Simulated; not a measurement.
CH4BFGe, SMILES [F][GeH]1[BH][CH2]1, a polarisability from point charges

Computed with the Python package of the program (0.2.0).

Notebook, run cell by cell (the value of a cell's last expression is shown):

In [1]:
```python
import dft as az
import numpy as np

BASIS_SET = 'def2-SVPD'
FUNCTIONAL = 'HF'

GEOMETRY = '''
F    -2.32920   -0.25770    0.32730
Ge   -0.94600    0.24890   -0.58390
B     0.61380    0.42380    0.82610
C     0.67060   -0.70620   -0.22900
H    -0.93690    1.59410   -1.36320
H     1.15790    0.96930    1.76090
H     1.41080   -0.62590   -0.99760
H     0.45120   -1.70330    0.20370
'''
```

In [2]:
```python
mol = az.Crystal.molecule()
for line in GEOMETRY.strip().splitlines():
    symbol, *xyz = line.split()
    mol = mol.atom(symbol, [float(v) for v in xyz])
```

In [3]:
```python
model = mol.calculation().basis(gaussian=BASIS_SET).functional(FUNCTIONAL).forces()
# charges +q and -q at -R and +R make a nearly even field 2 k q / R^2 at the centre
centre = np.mean([site.position_ang for site in mol.cartesian_sites], axis=0)
field = 2 * 14.399645 * 3.0 / 40.0 ** 2
```

In [4]:
```python
def dipole(axis, sign):
    arm = 40.0 * np.eye(3)[axis]
    pair = [{'charge': sign * 3.0, 'position_ang': (centre - arm).tolist()}, {'charge': -sign * 3.0, 'position_ang': (centre + arm).tolist()}]
    deck = model.input().set(az.key.basis.gaussian.point_charges, pair)
    return np.array(az.Session.from_dict(deck).plan().execute().report['charge_distribution']['dipole_moment_e_ang'])
```

In [5]:
```python
print(f'field {field:.4f} V/A')
alpha = np.array([(dipole(axis, 1) - dipole(axis, -1)) / (2 * field) * 14.399645 for axis in range(3)])
print('polarisability tensor (A^3)')
print(np.array2string(alpha, precision=3, suppress_small=True))
print(f'mean {np.trace(alpha) / 3:.3f} A^3 = {np.trace(alpha) / 3 / 0.14818471:.2f} bohr^3')
```
```text
field 0.0540 V/A
polarisability tensor (A^3)
[[ 9.032 -0.225  2.189]
 [-0.231  7.726  0.361]
 [ 2.198  0.367  9.296]]
mean 8.685 A^3 = 58.61 bohr^3
```

The geometry is a force-field or estimated start, not a minimum of this method, and the basis set is short of its limit. The field of two point charges is only nearly even. Run time: 25 s on 1 thread of Arm Neoverse V1, on a shared host, peak memory 0.36 GiB.
